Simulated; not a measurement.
**O on a two-dimensional sheet of TaO₂ of the 1T type: a line through an energy map**

Aim: follow the energy of O on a two-dimensional sheet of TaO₂ of the 1T type (3 atoms of substrate and one adsorbate in a 1 × 1 cell) along one coordinate, height of O4 above the plane of O2, with the other held at position of O4 along the long diagonal of the hexagonal surface cell, from above O2 = 2.91 Å.

Method: DFT PBE+D3(BJ), scalar-relativistic, plane waves, PAW.

27 further runs of the same task are left out: 1 that didn't finish, 26 set aside as unsound or not needed.

## Step 1: The starting structure

The structure is monoclinic, space group Cm (No. 8). The conventional cell has a = 5.245 Å, b = 3.028 Å, c = 19.253 Å, α = 90.00°, β = 90.00°, γ = 90.00°. Ta (site symmetry m) has 7 O at 1.96 to 2.08 Å as nearest neighbours. Around O (site symmetry m) lie 2 O at 1.71 Å and 3 Ta at 2.08 Å. Around O (site symmetry m) lie 3 Ta at 2.08 Å. O (site symmetry m) is surrounded by 2 O at 1.71 Å and 1 Ta at 1.96 Å.

As a file:

```
Ta O
1.0
     3.02835    0.00000    0.00000
    -1.51418    2.62263    0.00000
     0.00000    0.00000   19.25258
Ta O
1 3
Direct
  0.00000 0.00000 0.26627
  0.33333 0.66667 0.32477
  0.66667 0.33333 0.20776
  0.88889 0.11111 0.36320
```

This is the geometry of the first run shown, built on a cell relaxed beforehand with the same method.

## Step 2: The scan

Atoms count from 1 in the order of the input.

O is moved along a line over the surface and along the normal, above a rigid substrate.

First coordinate, position of O4 along the long diagonal of the hexagonal surface cell, from above O2: 9 values from 0.00 to 4.66 Å, periodic. Second coordinate, height of O4 above the plane of O2: 8 values from 0.01 to 3.07 Å.

Nothing else is relaxed. Points are written as (first, second).

## Step 3: The run at (2.91 Å, 0.74 Å)

A dipole layer in the vacuum cancels the field that periodic copies would set up if the slab's two faces differ.

input.yaml

```yaml
crystal:
  lattice:
    - [3.0283507987, 0.0, 0.0]
    - [-1.5141753994, 2.6226287233, 0.0]
    - [0.0, 0.0, 19.2525760668]
  atoms:
    - { symbol: Ta, position: [0.0, 0.0, 0.266265045] }
    - { symbol: O, position: [0.3333333333, 0.6666666667, 0.3247656856] }
    - { symbol: O, position: [0.6666666667, 0.3333333333, 0.2077644044] }
    - { symbol: O, position: [0.8888888889, 0.1111111111, 0.3632021005], spin: 2.0 }
basis:
  ecutwfc: 420
kpoints:
  mp_grid: { grid: [9, 9, 1] }
hamiltonian:
  xc: pbe
  pseudopotentials: { kind: paw, paw: { folder: soft_1 } }
  dispersion: d3bj
scf:
  occupations: { method: gaussian, width: 0.1 }
output:
  forces: true
  eigenvalues: true
  populations: true
magnetization:
  spin_polarized: true
efield:
  axis: 3
  dipole_correction: true
  ramp_width: 0.04
```

Started as:

```sh
$ dft run input.yaml --threads 1 --pin off --max-ram 3072MiB --backend cpu --events-out ev --progress --plain --runs-dir out
```

The log of the run, cut to the lines that bear on the results:

```text
Warning: RAYON_NUM_THREADS=1 ignored (pool sized by the plan → 1); use --threads N
[...]
Pseudopotentials: kind: paw
Pseudopotential: Ta, paw, valence charge 13, recommended cutoff 420 eV (normal), <dir>
Pseudopotential: O, paw, valence charge 6, recommended cutoff 420 eV (normal), <dir>
Functional definition: PBE
[...]
Crystal: 4 atoms, lattice volume = 152.909 Å³
Basis set: ecut = 420 eV, 2957 PW (Γ), exchange–correlation on 48×48×270 points (8 copies of the dense FFT grid, shifted against one another)
Bands: 21, of which v1, the nominal top of the filled ones, is band 16 counted from 1 (15 counted from 0)
Symmetry: 2 space group operations
k-points: 25 of 81 (time reversal used)
[...]
Starting moments: Σ|m| = 2 μB on 1 of 4 sites
[...]
SCF iter   1: F=—  HF=-11633.860323 eV  |F-HF|=—  |Δ(HF+E_count)|=         —  Δρ=5.93e-2 (↑4.65e-2 ↓5.93e-2)  dr2=1.29e1  dr2_m=1.15e0  M=0.947 μB ∫|m|=1.009 μB  β_m=0.57  ethr=3.10e-3  p=-0.000 e·Å  D=-2.72e-7 V/Å  ΔV_dip=0.00 eV  dr2_dipole=1.11e-1  V_vac-E_F(+/−)=6.25/6.25 eV  [...]
spin=Collinear: LDOS preconditioning applied to the charge; magnetization (m = ρ↑ − ρ↓) channel mixes plain (no charge-response kernel on spin).
[...]
density mixer auto → msr1: a metal under ldos (density of states about μ 1.11 of a free-electron gas's, 12 screened modes)
[...]
SCF iter  13: F=-11632.297768 eV  HF=-11632.297768 eV  |F-HF|=4.26e-10  |Δ(HF+E_count)|=   3.74e-9  Δρ=2.46e-7 (↑2.46e-7 ↓1.87e-7)  dr2=8.41e-11  dr2_m=3.72e-11  M=0.398 μB ∫|m|=0.402 μB  ethr=1.90e-12  p=-0.069 e·Å  D=-8.13e-2 V/Å  ΔV_dip=1.57 eV  dr2_dipole=2.19e-12  [...]
SCF converged after 13 iterations
Magnetization: 0.3981 μB (15.6990 up, 15.3010 down)
Absolute magnetization: 0.4021 μB (∫|ρ↑−ρ↓|, with the PAW one-centre terms)
Spin contamination: 0.0036 ħ² per cell (⟨S²⟩ above its minimum at these occupations)
Per-site moments (μB) at R_I (Å): [(0.054318549428939315, 0.8065081080918952), (0.03337459124423115, 0.7055128438543836), (0.023611042416466718, 0.8579101826445306), (0.15481108543102037, 0.7055128438543836)]
Free energy (F): -11632.297768 eV
[...]
E sigma→0 (E₀):  -11632.292525 eV
Entropy (-TS):   -0.010485 eV (-2.621 meV/atom)
Fermi energy:    -1.014722 eV
Dipole field:    D = -0.081298 V/Å  (p = -0.068699 e·Å, saw-weighted, corrected)
Work function:   Φ+ = 6.8099 eV   Φ− = 5.2447 eV
Levels:          The Fermi level and band energies are counted from a zero that moves with the ramp; work functions are not
[...]
--- Forces (eV/Å), atoms counted from 1 ---
  atom   1  Ta     0.89663907    -0.51767481     1.06818698
  atom   2  O     -0.87239066     0.50367498    -2.32876102
  atom   3  O     -0.52304361     0.30197937     0.29496834
  atom   4  O      0.49879060    -0.28797689     0.96560785
[...]
--- Band table (eV; the first three rows and the last of 50) ---
[... band rows left out ...]
[...]
--- Löwdin populations: 4 sites ---
  site symbol       q [e]    m [muB]
     0     Ta     11.6663     0.1418
     1      O      6.3020     0.0390
     2      O      6.6288     0.0261
     3      O      6.2383     0.1863
  spilling = 0.005310 (of n_electrons = 31.000000)
```

Wall time 30 s (1 thread of Arm Neoverse V1, shared host); peak memory 0.43 GiB.

From the log: work function 6.81 eV (top face), 5.24 eV (bottom face); dipole along +c -0.069 e·Å per cell.

## Step 4: Changed: starting moments, ecutwfc left out

input.yaml

```yaml
crystal:
  lattice:
    - [3.0283507987, 0.0, 0.0]
    - [-1.5141753994, 2.6226287233, 0.0]
    - [0.0, 0.0, 19.2525760668]
  atoms:
    - { symbol: Ta, position: [0.0, 0.0, 0.266265045], spin: 0.2 }
    - { symbol: O, position: [0.3333333333, 0.6666666667, 0.3247656856], spin: 0.2 }
    - { symbol: O, position: [0.6666666667, 0.3333333333, 0.2077644044], spin: 0.2 }
    - { symbol: O, position: [0.8888888889, 0.1111111111, 0.3632021005], spin: 0.2 }
kpoints:
  mp_grid: { grid: [9, 9, 1] }
hamiltonian:
  xc: pbe
  pseudopotentials: { kind: paw, paw: { folder: soft_1 } }
  dispersion: d3bj
scf:
  occupations: { method: gaussian, width: 0.1 }
output:
  forces: true
  eigenvalues: true
magnetization:
  spin_polarized: true
efield:
  axis: 3
  dipole_correction: true
  ramp_width: 0.04
```

Started as:

```sh
$ dft run input.yaml --threads 1 --pin off --max-ram 3072MiB --backend cpu --events-out ev --progress --plain --runs-dir out
```

The log of the run:

```text
Warning: RAYON_NUM_THREADS=1 ignored (pool sized by the plan → 1); use --threads N
Engine: dft, aarch64-unknown-linux-gnu
[... 4 set-up lines as earlier in the session ...]
  parameter kappa = 0.804
  parameter beta = 0.06672455060314922
  exchange = pbe_x(kappa = kappa, mu = beta*pi^2/3)
  correlation = pbe_c(beta = beta)
Crystal: 4 atoms, lattice volume = 152.909 Å³
Basis set: ecut = 420 eV, 2957 PW (Γ), exchange–correlation on 48×48×270 points (8 copies of the dense FFT grid, shifted against one another)
Bands: 20, of which v1, the nominal top of the filled ones, is band 16 counted from 1 (15 counted from 0)
[... 1 set-up line as earlier in the session ...]
k-points: 25 of 81 (time reversal used)
Non-local potential: Ta, projectors of the file, l = 0: 3, l = 1: 2, l = 2: 2, l = 3: 1
Non-local potential: O, projectors of the file, l = 0: 2, l = 1: 2, l = 2: 1
PAW form: soft (Blöchl's): semilocal exchange-correlation on the pseudo side does not see the compensation charge
PAW one-centre angular grid: Ta, 590 points (default); XC on 64 Gauss nodes
PAW one-centre angular grid: O, 110 points (default); XC on 64 Gauss nodes
Initial density: superposition of atomic densities (neutral atoms: chi_scale 0, normalization atom)
Starting moments: Σ|m| = 0.8 μB on 4 of 4 sites
Initial wavefunctions: pseudopotential atomic-orbital guess
Functional: x = pbe(κ = 0.804, μ = 0.2195149727645171), c = pbe(β = 0.06672455060314922)
SCF iter   1: F=—  HF=-11625.660416 eV  |F-HF|=—  |Δ(HF+E_count)|=         —  Δρ=3.42e-2 (↑2.81e-2 ↓3.42e-2)  dr2=5.30e0  dr2_m=4.72e-2  M=0.423 μB ∫|m|=0.424 μB  β_m=0.64  ethr=3.10e-3  p=-0.000 e·Å  D=-2.72e-7 V/Å  ΔV_dip=0.00 eV  dr2_dipole=1.03e-1  V_vac-E_F(+/−)=5.41/5.41 eV  ⟨swp⟩=7.6  Hψ=5870  notcnv=0
Mixer restart at iter 1: flushing history
efield: sawtooth ramp at fractional position 0.7655 (placed from the atoms, in the widest stretch of the axis that holds none; the zero of the levels goes with the place), width 0.0400; the density the first Hamiltonian is built on has a dipole p = -0.000 e·Å; the dipole correction subtracts the counter field D = -2.72e-7 V/Å, which shifts the + side's vacuum level by +0.00 eV against the − side's; the planar-averaged density in the ramp window peaks in size at 1.0e-6 e/Å³
preconditioner: auto → LDOS  [metal: Δε(μ)=0.010 eV  Ē_g=12.475 eV  σ=0.100 eV  W_gap=0.05  n_scr=12 (ndim 8)  ℏωp=14.4 eV  f_vac=0.696  D(μ)=2.54/eV (n_scr^D=10)]
spin=Collinear: LDOS preconditioning applied to the charge; magnetization (m = ρ↑ − ρ↓) channel mixes plain (no charge-response kernel on spin).
SCF iter   2: F=—  HF=-11629.298904 eV  |F-HF|=—  |Δ(HF+E_count)|=    3.64e0  Δρ=1.85e-2 (↑1.54e-2 ↓1.85e-2)  dr2=1.68e0  dr2_m=9.86e-3  M=0.387 μB ∫|m|=0.390 μB  β_m=0.47  ethr=3.10e-3  p=-0.019 e·Å  D=-2.27e-2 V/Å  ΔV_dip=0.44 eV  dr2_dipole=4.62e-2  V_vac-E_F(+/−)=5.44/5.01 eV  ⟨swp⟩=2.2  Hψ=2151  notcnv=0  defer=7
density mixer auto → msr1: a metal under ldos (density of states about μ 1.14 of a free-electron gas's, 12 screened modes)
SCF iter   3: F=—  HF=-11632.216735 eV  |F-HF|=—  |Δ(HF+E_count)|=    2.92e0  Δρ=6.59e-3 (↑6.59e-3 ↓6.49e-3)  dr2=1.50e-1  dr2_m=6.70e-4  M=0.370 μB ∫|m|=0.376 μB  β_m=0.71  ethr=3.10e-3  p=-0.044 e·Å  D=-5.20e-2 V/Å  ΔV_dip=1.00 eV  dr2_dipole=8.75e-3  V_vac-E_F(+/−)=5.90/4.90 eV  ⟨swp⟩=3.8  Hψ=2412  notcnv=0  defer=7
SCF iter   4: F=—  HF=-11632.293719 eV  |F-HF|=—  |Δ(HF+E_count)|=   7.70e-2  Δρ=1.27e-3 (↑9.52e-4 ↓1.27e-3)  dr2=1.09e-2  dr2_m=1.20e-4  M=0.396 μB ∫|m|=0.400 μB  β_m=0.78  ethr=4.84e-4  p=-0.058 e·Å  D=-6.91e-2 V/Å  ΔV_dip=1.33 eV  dr2_dipole=1.43e-3  V_vac-E_F(+/−)=6.60/5.27 eV  ⟨swp⟩=2.8  Hψ=2206  notcnv=0  defer=7
SCF iter   5: F=—  HF=-11632.297434 eV  |F-HF|=—  |Δ(HF+E_count)|=   3.72e-3  Δρ=4.48e-4 (↑4.48e-4 ↓4.23e-4)  dr2=1.08e-3  dr2_m=1.64e-5  M=0.399 μB ∫|m|=0.403 μB  β_m=0.74  ethr=3.50e-5  p=-0.068 e·Å  D=-8.02e-2 V/Å  ΔV_dip=1.54 eV  dr2_dipole=9.76e-5  V_vac-E_F(+/−)=6.80/5.26 eV  ⟨swp⟩=2.7  Hψ=2088  notcnv=0  defer=7
SCF iter   6: F=—  HF=-11632.297679 eV  |F-HF|=—  |Δ(HF+E_count)|=   2.45e-4  Δρ=1.37e-4 (↑1.15e-4 ↓1.37e-4)  dr2=5.99e-5  dr2_m=4.83e-6  M=0.399 μB ∫|m|=0.403 μB  β_m=0.84  ethr=3.47e-6  p=-0.068 e·Å  D=-8.08e-2 V/Å  ΔV_dip=1.56 eV  dr2_dipole=5.48e-6  V_vac-E_F(+/−)=6.81/5.25 eV  ⟨swp⟩=2.7  Hψ=1780  notcnv=0  defer=7
SCF iter   7: F=—  HF=-11632.297762 eV  |F-HF|=—  |Δ(HF+E_count)|=   8.27e-5  Δρ=3.79e-5 (↑3.79e-5 ↓3.58e-5)  dr2=3.74e-6  dr2_m=1.14e-6  M=0.398 μB ∫|m|=0.402 μB  β_m=0.89  ethr=1.93e-7  p=-0.069 e·Å  D=-8.11e-2 V/Å  ΔV_dip=1.56 eV  dr2_dipole=4.04e-7  V_vac-E_F(+/−)=6.81/5.24 eV  ⟨swp⟩=2.7  Hψ=2052  notcnv=0  defer=7
SCF iter   8: F=—  HF=-11632.297767 eV  |F-HF|=—  |Δ(HF+E_count)|=   5.58e-6  Δρ=1.86e-5 (↑1.26e-5 ↓1.86e-5)  dr2=3.34e-7  dr2_m=2.59e-7  M=0.398 μB ∫|m|=0.402 μB  β_m=0.92  ethr=1.21e-8  p=-0.069 e·Å  D=-8.13e-2 V/Å  ΔV_dip=1.56 eV  dr2_dipole=5.65e-9  V_vac-E_F(+/−)=6.81/5.24 eV  ⟨swp⟩=2.5  Hψ=1848  notcnv=0  defer=7
SCF iter   9: F=—  HF=-11632.297768 eV  |F-HF|=—  |Δ(HF+E_count)|=   3.09e-7  Δρ=7.34e-6 (↑7.34e-6 ↓5.61e-6)  dr2=6.79e-8  dr2_m=4.43e-8  M=0.398 μB ∫|m|=0.402 μB  β_m=0.96  ethr=1.08e-9  p=-0.069 e·Å  D=-8.13e-2 V/Å  ΔV_dip=1.57 eV  dr2_dipole=3.78e-9  V_vac-E_F(+/−)=6.81/5.24 eV  ⟨swp⟩=3.1  Hψ=2210  notcnv=0  defer=7
SCF iter  10: F=—  HF=-11632.297768 eV  |F-HF|=—  |Δ(HF+E_count)|=   6.42e-8  Δρ=2.16e-6 (↑2.02e-6 ↓2.16e-6)  dr2=1.16e-8  dr2_m=2.11e-9  M=0.398 μB ∫|m|=0.402 μB  β_m=0.91  ethr=2.19e-10  p=-0.069 e·Å  D=-8.13e-2 V/Å  ΔV_dip=1.57 eV  dr2_dipole=3.05e-10  V_vac-E_F(+/−)=6.81/5.24 eV  ⟨swp⟩=2.5  Hψ=1903  notcnv=0  defer=7
SCF iter  11: F=—  HF=-11632.297768 eV  |F-HF|=—  |Δ(HF+E_count)|=   3.31e-8  Δρ=4.62e-7 (↑3.32e-7 ↓4.62e-7)  dr2=5.42e-10  dr2_m=5.11e-11  M=0.398 μB ∫|m|=0.402 μB  β_m=0.88  ethr=3.75e-11  p=-0.069 e·Å  D=-8.13e-2 V/Å  ΔV_dip=1.57 eV  dr2_dipole=1.57e-11  V_vac-E_F(+/−)=6.81/5.24 eV  ⟨swp⟩=2.5  Hψ=1918  notcnv=0  defer=7
SCF iter  12: F=-11632.297768 eV  HF=-11632.297768 eV  |F-HF|=5.89e-10  |Δ(HF+E_count)|=   4.82e-9  Δρ=8.75e-8 (↑8.75e-8 ↓8.18e-8)  dr2=1.82e-11  dr2_m=5.00e-12  M=0.398 μB ∫|m|=0.402 μB  ethr=1.75e-12  p=-0.069 e·Å  D=-8.13e-2 V/Å  ΔV_dip=1.57 eV  dr2_dipole=8.96e-13  V_vac-E_F(+/−)=6.81/5.24 eV  ⟨swp⟩=3.5  Hψ=4203  notcnv=0
SCF 1 converged in 12 iterations: F = -11632.297768 eV  dr2 = 1.82e-11
SCF converged after 12 iterations
Magnetization: 0.3981 μB (15.6990 up, 15.3010 down)
Absolute magnetization: 0.4021 μB (∫|ρ↑−ρ↓|, with the PAW one-centre terms)
Spin contamination: 0.0036 ħ² per cell (⟨S²⟩ above its minimum at these occupations)
Per-site moments (μB) at R_I (Å): [(0.05432020933170511, 0.8065081080918952), (0.03337256089891741, 0.7055128438543836), (0.023611252961738678, 0.8579101826445306), (0.15480890581805062, 0.7055128438543836)]
Free energy (F): -11632.297768 eV
Harris-Foulkes:  -11632.297768 eV  (|F-HF|=5.89e-10)
Internal energy: -11632.287283 eV  (E = F + TS)
E sigma→0 (E₀):  -11632.292525 eV
Entropy (-TS):   -0.010485 eV (-2.621 meV/atom)
Fermi energy:    -1.014719 eV
Dipole field:    D = -0.081301 V/Å  (p = -0.068701 e·Å, saw-weighted, corrected)
Work function:   Φ+ = 6.8100 eV   Φ− = 5.2447 eV
Levels:          The Fermi level and band energies are counted from a zero that moves with the ramp; work functions are not
--- Per-component energies (eV) ---
  E_band       = -595.500395
  E_kinetic    = 901.811373
  E_local      = -23971.652703  (includes V_loc(G=0)·N_el)
  E_nonlocal   = 147.702699
  E_hartree    = 11532.776891
  E_xc         = -536.642306
  E_vxc        = -508.534995  (∫ρ·V_xc dr)
  E_paw        = -8790.950319  (= ΣΔE_a)
  E_vpaw       = -230.366569  (= ΣTr[D̂ρ^β])
  E_aug_tail   = 0.002285  (compensation charges beyond the density's cutoff)
  E_efield     = 0.002793  (sawtooth field / dipole correction)
  E_vefield    = -0.016550  (∫n·V_field dr)
  E_ewald      = 9085.218387
  E_disp       = -0.556382  (pairwise vdW)
  E_smearing   = -0.010485  (= −TS)
  E_closure    = -0.000000  (closes the sum)
  Σ components = -11632.297768   (vs F -11632.297768, Δ=0.00e0)
--- Forces (eV/Å), atoms counted from 1 ---
  atom   1  Ta     0.89663610    -0.51767309     1.06819687
  atom   2  O     -0.87238593     0.50367225    -2.32876891
  atom   3  O     -0.52303628     0.30197513     0.29497506
  atom   4  O      0.49878748    -0.28797508     0.96560316
  max |Σ_I F_I| component: 6.18e-6 eV/Å
--- Band table (eV; the first three rows and the last of 50) ---
  k-point 0 ↑: bands = ["-70.4851", "-37.2819", "-36.7944", "-36.7863", "-24.1602", "-20.9460", "-17.5638", "-10.4192", "-8.4335", "-8.3821", "-6.4351", "-5.7510", "-5.3104", "-5.0462", "-3.5214", "-1.7489", "-0.0513", "0.6936", "1.9126", "3.1373"]
  k-point 1 ↑: bands = ["-70.4786", "-37.2572", "-36.9049", "-36.8136", "-23.9833", "-20.9266", "-17.8443", "-10.3518", "-8.3615", "-8.0680", "-7.0507", "-5.7317", "-5.1613", "-4.9402", "-3.6005", "-1.5730", "-0.0992", "0.6397", "2.1833", "3.1737"]
  k-point 2 ↑: bands = ["-70.4618", "-37.2244", "-37.1599", "-36.8652", "-23.5172", "-20.8975", "-18.5228", "-10.1866", "-8.1990", "-8.0055", "-6.9646", "-6.1266", "-5.7055", "-4.5141", "-3.3633", "-1.2372", "-0.2180", "1.0274", "2.4945", "3.4413"]
  k-point 24 ↓: bands = ["-70.3760", "-37.6591", "-36.9448", "-36.8847", "-23.4287", "-20.5751", "-17.3960", "-10.2940", "-10.1903", "-7.3717", "-6.4817", "-6.2866", "-6.1083", "-5.0251", "-2.6557", "0.0355", "0.3460", "2.1933", "2.7084", "5.0051"]
```

Run time: 21 s. Hardware: 1 thread of Arm Neoverse V1, shared host; peak memory 0.43 GiB.

```tsv
run	ending	energy change	gap (eV)	abs. moment (μB)	force (eV/Å)	cycles	time
step 3	converged	0	0.00	0.40	2.54	13	30 s
variant	converged	0.0 meV/atom	0.00	0.40	2.54	12	21 s
```

The changed input (spin start) leaves the energy the same to the digits printed. Cost: 12 SCF cycles against 13.

## Step 5: The run at (2.91 Å, 1.11 Å)

Changes to input.yaml since step 3:

```diff
@@ -9,3 +9,3 @@
     - { symbol: O, position: [0.6666666667, 0.3333333333, 0.2077644044] }
-    - { symbol: O, position: [0.8888888889, 0.1111111111, 0.3632021005], spin: 2.0 }
+    - { symbol: O, position: [0.8888888889, 0.1111111111, 0.3824203079], spin: 2.0 }
 basis:
```

Started as:

```sh
$ dft run input.yaml --threads 1 --pin off --max-ram 3072MiB --backend cpu --events-out ev --progress --plain --runs-dir out
```

The log of the run, cut to the lines that bear on the results:

```text
Warning: RAYON_NUM_THREADS=1 ignored (pool sized by the plan → 1); use --threads N
[...]
[... 4 set-up lines as earlier in the session ...]
[...]
Crystal: 4 atoms, lattice volume = 152.909 Å³
Basis set: ecut = 420 eV, 2957 PW (Γ), exchange–correlation on 48×48×270 points (8 copies of the dense FFT grid, shifted against one another)
Bands: 21, of which v1, the nominal top of the filled ones, is band 16 counted from 1 (15 counted from 0)
[... 1 set-up line as earlier in the session ...]
k-points: 25 of 81 (time reversal used)
[...]
Starting moments: Σ|m| = 2 μB on 1 of 4 sites
[...]
Free energy (F): -11632.475342 eV
[...]
E sigma→0 (E₀):  -11632.471016 eV
Entropy (-TS):   -0.008652 eV (-2.163 meV/atom)
Fermi energy:    -1.395788 eV
Dipole field:    D = -0.147929 V/Å  (p = -0.125003 e·Å, saw-weighted, corrected)
Work function:   Φ+ = 7.8995 eV   Φ− = 5.0515 eV
Levels:          The Fermi level and band energies are counted from a zero that moves with the ramp; work functions are not
[...]
--- Forces (eV/Å), atoms counted from 1 ---
  atom   1  Ta     0.50469650    -0.29138666     3.56973048
  atom   2  O     -1.30035190     0.75075852    -4.10350966
  atom   3  O     -0.36462001     0.21051346     0.18075148
  atom   4  O      1.16026958    -0.66988195     0.35302457
[...]
--- Band table (eV; the first three rows and the last of 50) ---
[... band rows left out ...]
[...]
--- Löwdin populations: 4 sites ---
  site symbol       q [e]    m [muB]
     0     Ta     11.6271    -0.2242
     1      O      6.3746     0.1055
     2      O      6.6257    -0.0108
     3      O      6.2165     1.1337
  spilling = 0.005037 (of n_electrons = 31.000000)
```

Run time: 26 s. Hardware: 1 thread of Arm Neoverse V1, shared host; peak memory 0.44 GiB.

Read from this run: work function 7.90 eV (top face), 5.05 eV (bottom face); dipole along +c -0.125 e·Å per cell.

## Step 6: Grid point (2.91 Å, 1.47 Å)

Changes to input.yaml since step 5:

```diff
@@ -9,3 +9,3 @@
     - { symbol: O, position: [0.6666666667, 0.3333333333, 0.2077644044] }
-    - { symbol: O, position: [0.8888888889, 0.1111111111, 0.3824203079], spin: 2.0 }
+    - { symbol: O, position: [0.8888888889, 0.1111111111, 0.4011191043], spin: 2.0 }
 basis:
```

Started as:

```sh
$ dft run input.yaml --threads 1 --pin off --max-ram 3072MiB --backend cpu --events-out ev --progress --plain --runs-dir out
```

The log of the run, cut to the lines that bear on the results:

```text
Warning: RAYON_NUM_THREADS=1 ignored (pool sized by the plan → 1); use --threads N
[...]
[... 4 set-up lines as earlier in the session ...]
[...]
Crystal: 4 atoms, lattice volume = 152.909 Å³
Basis set: ecut = 420 eV, 2957 PW (Γ), exchange–correlation on 48×48×270 points (8 copies of the dense FFT grid, shifted against one another)
Bands: 21, of which v1, the nominal top of the filled ones, is band 16 counted from 1 (15 counted from 0)
[... 1 set-up line as earlier in the session ...]
k-points: 25 of 81 (time reversal used)
[...]
Starting moments: Σ|m| = 2 μB on 1 of 4 sites
[...]
Free energy (F): -11632.590465 eV
[...]
E sigma→0 (E₀):  -11632.584175 eV
Entropy (-TS):   -0.012581 eV (-3.145 meV/atom)
Fermi energy:    -1.283663 eV
Dipole field:    D = -0.148522 V/Å  (p = -0.125505 e·Å, saw-weighted, corrected)
Work function:   Φ+ = 7.7971 eV   Φ− = 4.9376 eV
Levels:          The Fermi level and band energies are counted from a zero that moves with the ramp; work functions are not
[...]
--- Forces (eV/Å), atoms counted from 1 ---
  atom   1  Ta     0.35452779    -0.20468671     2.35363802
  atom   2  O     -0.70792894     0.40872296    -2.95079448
  atom   3  O     -0.17493422     0.10099832     0.20106546
  atom   4  O      0.52833807    -0.30503613     0.39611040
[...]
--- Band table (eV; the first three rows and the last of 50) ---
[... band rows left out ...]
[...]
--- Löwdin populations: 4 sites ---
  site symbol       q [e]    m [muB]
     0     Ta     11.6228    -0.3741
     1      O      6.4610     0.0568
     2      O      6.6177    -0.0321
     3      O      6.1506     1.6067
  spilling = 0.004774 (of n_electrons = 31.000000)
```

Run time: 33 s. Hardware: 1 thread of Arm Neoverse V1, shared host; peak memory 0.44 GiB.

This gives work function 7.80 eV (top face), 4.94 eV (bottom face); dipole along +c -0.126 e·Å per cell.

(Part 1 of 2 ends here.)
